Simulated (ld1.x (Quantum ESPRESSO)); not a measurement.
# At: generating and testing a TM potential

Task: generate the file, and judge it by its errors in other configurations, its logarithmic derivatives, its ghosts and its cutoff.

Method: ld1.x (Quantum ESPRESSO) 7.5, PBEsol, scalar-relativistic.

15 further runs of the same task are left out: 9 that didn't finish, 6 set aside as unsound or not needed.

### Step 1. The atom and the settings

The settings as typed:

- element: astatine (At, Z = 85)
- type: norm-conserving Troullier–Martins (Kleinman–Bylander form)
- frozen core: [Xe] 4f14 5d10
- valence charge: 7
- reference configuration: 6s1.5 6p5.5
- partial waves: 6s (bound): rc 1.70 bohr; 6p (bound): rc 2.35 bohr; 6d channel at 0.05 Ry: rc 1.80 bohr
- local potential: all-electron potential smoothed inside 1.55 bohr (lloc = -1)
- core correction: a·sin(br)/r model core inside 1.65 bohr

### Step 2. Generation

File At.in:

```
 &input
   title='At', zed=85., rel=1, dft='PBESOL', iswitch=3,
   config='[Xe] 4f14 5d10 6s1.5 6p5.5 6d-2',
   nld=3, rlderiv=2.55, eminld=-3.0, emaxld=5.0, deld=0.02
 /
 &inputp
   pseudotype=2, tm=.true., lloc=-1, rcloc=1.55,
   nlcc=.true., rcore=1.65,
   file_pseudopw='At.UPF', file_wfcaegen='ae.wfc', file_wfcncgen='nc.wfc', file_beta='beta', file_chi='chi'
 /
3
6S  1  0   1.50   0.00  1.70  1.70  0.0
6P  2  1   5.50   0.00  2.35  2.35  0.0
6D  3  2  -2.00   0.05  1.80  1.80  0.0
 &test
   configts(1)='6s1.5 6p5.5'
 /
```

On the command line:

```bash
$ ld1.x < At.in > At.out
```

Output in At.out (without the banner and most projector matrices):

```text
     Program LD1 v.7.5
     --------------------------- All-electron run ----------------------------

     At
     scalar relativistic calculation

     atomic number is 85.00
     dft =PBESOL   lsd =0 sic =0 latt =0  beta=0.20 tr2=1.0E-14
     Exchange-correlation= PBESOL
                           (   1   4  10   8   0   0   0)
     mesh =1285 r(mesh) = 100.21809 a.u. xmin = -7.00 dx = 0.01250
     1 Ry =  13.60569312 eV, c = 137.03599908

     n l     nl                  e(Ry)          e(Ha)          e(eV)
     1 0     1S 1( 2.00)     -7049.5071     -3524.7535    -95913.4301
     2 0     2S 1( 2.00)     -1278.0646      -639.0323    -17388.9546
     2 1     2P 1( 6.00)     -1086.7462      -543.3731    -14785.9350
     3 0     3S 1( 2.00)      -311.8662      -155.9331     -4243.1557
     3 1     3P 1( 6.00)      -257.6124      -128.8062     -3504.9950
     4 0     4S 1( 2.00)       -73.4732       -36.7366      -999.6538
     4 1     4P 1( 6.00)       -55.7111       -27.8556      -757.9888
     3 2     3D 1(10.00)      -204.8883      -102.4441     -2787.6472
     5 0     5S 1( 2.00)       -13.7717        -6.8859      -187.3739
     5 1     5P 1( 6.00)        -8.6447        -4.3224      -117.6175
     4 2     4D 1(10.00)       -35.9668       -17.9834      -489.3533
     4 3     4F 1(14.00)       -14.3611        -7.1805      -195.3923
     5 2     5D 1(10.00)        -2.9678        -1.4839       -40.3788
     6 0     6S 1( 1.50)        -1.4637        -0.7319       -19.9152
     6 1     6P 1( 5.50)        -0.5150        -0.2575        -7.0075

     final scf error:  9.7E-16 reached in  26 iterations

     Etot =  -45723.514775 Ry,  -22861.757388 Ha, -622100.110535 eV

     Ekin =   52269.029223 Ry,   26134.514611 Ha,  711156.371443 eV
     Encl = -114613.042117 Ry,  -57306.521058 Ha,-1559389.878932 eV
     Eh   =   17430.866950 Ry,    8715.433475 Ha,  237159.026592 eV
     Exc  =    -810.368832 Ry,    -405.184416 Ha,  -11025.629638 eV

     normalization and overlap integrals

     s(1S/1S) =  1.000000  <r> =   0.0153  <r2> =    0.0003  r(max) =   0.0093
     s(2S/2S) =  1.000000  <r> =   0.0643  <r2> =    0.0049  r(max) =   0.0541
     s(2P/2P) =  1.000000  <r> =   0.0588  <r2> =    0.0042  r(max) =   0.0454
     s(3S/3S) =  1.000000  <r> =   0.1659  <r2> =    0.0315  r(max) =   0.1526
     s(3P/3P) =  1.000000  <r> =   0.1685  <r2> =    0.0330  r(max) =   0.1545
     s(4S/4S) =  1.000000  <r> =   0.3633  <r2> =    0.1489  r(max) =   0.3438
     s(4P/4P) =  1.000000  <r> =   0.3886  <r2> =    0.1714  r(max) =   0.3614
     s(3D/3D) =  1.000000  <r> =   0.1528  <r2> =    0.0273  r(max) =   0.1249
     s(5S/5S) =  1.000000  <r> =   0.7882  <r2> =    0.6952  r(max) =   0.7370
     s(5P/5P) =  1.000000  <r> =   0.8947  <r2> =    0.9006  r(max) =   0.8145
     s(4D/4D) =  1.000000  <r> =   0.4065  <r2> =    0.1905  r(max) =   0.3706
     s(4F/4F) =  1.000000  <r> =   0.4178  <r2> =    0.2072  r(max) =   0.3270
     s(5D/5D) =  1.000000  <r> =   1.1213  <r2> =    1.4438  r(max) =   0.9703
     s(6S/6S) =  1.000000  <r> =   1.9427  <r2> =    4.2535  r(max) =   1.7029
     s(6P/6P) =  1.000000  <r> =   2.6002  <r2> =    7.7601  r(max) =   2.1594

     ------------------------ End of All-electron run ------------------------

     --------------------- Generating NC pseudopotential ---------------------

      Generating local potential from pseudized AE potential:
      Matching radius rcloc =   1.5500

      Local pseudo, rcloc= 1.541 Estimated cut-off energy=    10.61 Ry

      Computing core charge for nlcc:

       r > 1.66 : true rho core
       r < 1.66 : rho core = a sin(br)/r    a=   5.30  b=   1.63

      Integrated core pseudo-charge :   6.83

      Wfc   6S  rcut= 1.703  Using Troullier-Martins method

      Wfc   6P  rcut= 2.357  Using Troullier-Martins method

      Wfc   6D  rcut= 1.790  Using Troullier-Martins method

     ------------------- End of pseudopotential generation -------------------

     [... the all-electron block is printed once more ...]


     Computing logarithmic derivative in   2.55645
     Computing logarithmic derivative in   2.55645
     Computing the partial wave expansion
     R is outside the sphere for l=    0 j= 0.00
     R is outside the sphere for l=    1 j= 0.00
     R is outside the sphere for l=    2 j= 0.00

     ---------------------- Testing the pseudopotential ----------------------

     At
     scalar relativistic calculation

     atomic number is 85.00   valence charge is  7.00
     dft =PBESOL   lsd =0 sic =0 latt =0  beta=0.20 tr2=1.0E-14
     mesh =1285 r(mesh) = 100.21809 xmin = -7.00 dx = 0.01250

     n l     nl             e AE (Ry)        e PS (Ry)    De AE-PS (Ry)
     1 0     6S   1( 1.50)       -1.46374       -1.46375        0.00001
     2 1     6P   1( 5.50)       -0.51504       -0.51504        0.00000

     eps = 2.9E-15  iter =  4

     Etot =  -45723.514775 Ry,  -22861.757388 Ha, -622100.110535 eV
     Etotps =   -29.463852 Ry,     -14.731926 Ha,    -400.876128 eV

     Ekin =       5.970222 Ry,       2.985111 Ha,      81.229006 eV
     Encl =     -46.623407 Ry,     -23.311703 Ha,    -634.343766 eV
     Ehrt =      17.949530 Ry,       8.974765 Ha,     244.215794 eV
     Ecxc =     -12.689103 Ry,      -6.344552 Ha,    -172.644046 eV
     (Ecc =      -7.382540 Ry,      -3.691270 Ha,    -100.444572 eV)
     Epseu=       5.928907 Ry,       2.964453 Ha,      80.666884 eV

     ---------------------- End of pseudopotential test ----------------------
```

Run time: 2.3 s. Hardware: 1 thread of Neoverse-V1, shared host. This counts the later configuration tests of the new file too.

All-electron and pseudo partial waves u(r) = r·R(r), from the program's wave files:

| r (bohr) | 6p AE | 6p PS | 6s AE | 6s PS |
| --- | --- | --- | --- | --- |
| 0.118 | -0.1523 | 0.0027 | -0.2090 | 0.0203 |
| 0.235 | 0.1378 | 0.0109 | 0.2206 | 0.0424 |
| 0.353 | 0.1805 | 0.0248 | 0.1869 | 0.0689 |
| 0.470 | -0.0562 | 0.0448 | -0.1961 | 0.1019 |
| 0.588 | -0.2658 | 0.0715 | -0.4266 | 0.1448 |
| 0.705 | -0.3392 | 0.1053 | -0.4084 | 0.1999 |
| 0.822 | -0.2928 | 0.1468 | -0.2265 | 0.2699 |
| 0.940 | -0.1712 | 0.1968 | 0.0236 | 0.3568 |
| 1.058 | -0.0171 | 0.2548 | 0.2718 | 0.4577 |
| 1.175 | 0.1390 | 0.3191 | 0.4807 | 0.5651 |
| 1.292 | 0.2822 | 0.3881 | 0.6399 | 0.6686 |
| 1.410 | 0.4054 | 0.4590 | 0.7499 | 0.7560 |
| 1.528 | 0.5050 | 0.5270 | 0.8152 | 0.8157 |
| 1.645 | 0.5809 | 0.5872 | 0.8440 | 0.8440 |
| 1.763 | 0.6366 | 0.6369 | 0.8450 | 0.8450 |
| 1.880 | 0.6737 | 0.6728 | 0.8254 | 0.8254 |
| 1.998 | 0.6956 | 0.6951 | 0.7909 | 0.7909 |
| 2.115 | 0.7047 | 0.7046 | 0.7472 | 0.7472 |
| 2.232 | 0.7037 | 0.7037 | 0.6978 | 0.6978 |
| 2.350 | 0.6944 | 0.6944 | 0.6450 | 0.6450 |
| 2.468 | 0.6788 | 0.6788 | 0.5916 | 0.5916 |
| 2.585 | 0.6585 | 0.6585 | 0.5395 | 0.5395 |
| 2.702 | 0.6348 | 0.6348 | 0.4893 | 0.4893 |
| 2.820 | 0.6083 | 0.6083 | 0.4414 | 0.4414 |
| 2.938 | 0.5802 | 0.5802 | 0.3966 | 0.3966 |
| 3.055 | 0.5515 | 0.5515 | 0.3554 | 0.3554 |

[end of part 1 of 2]
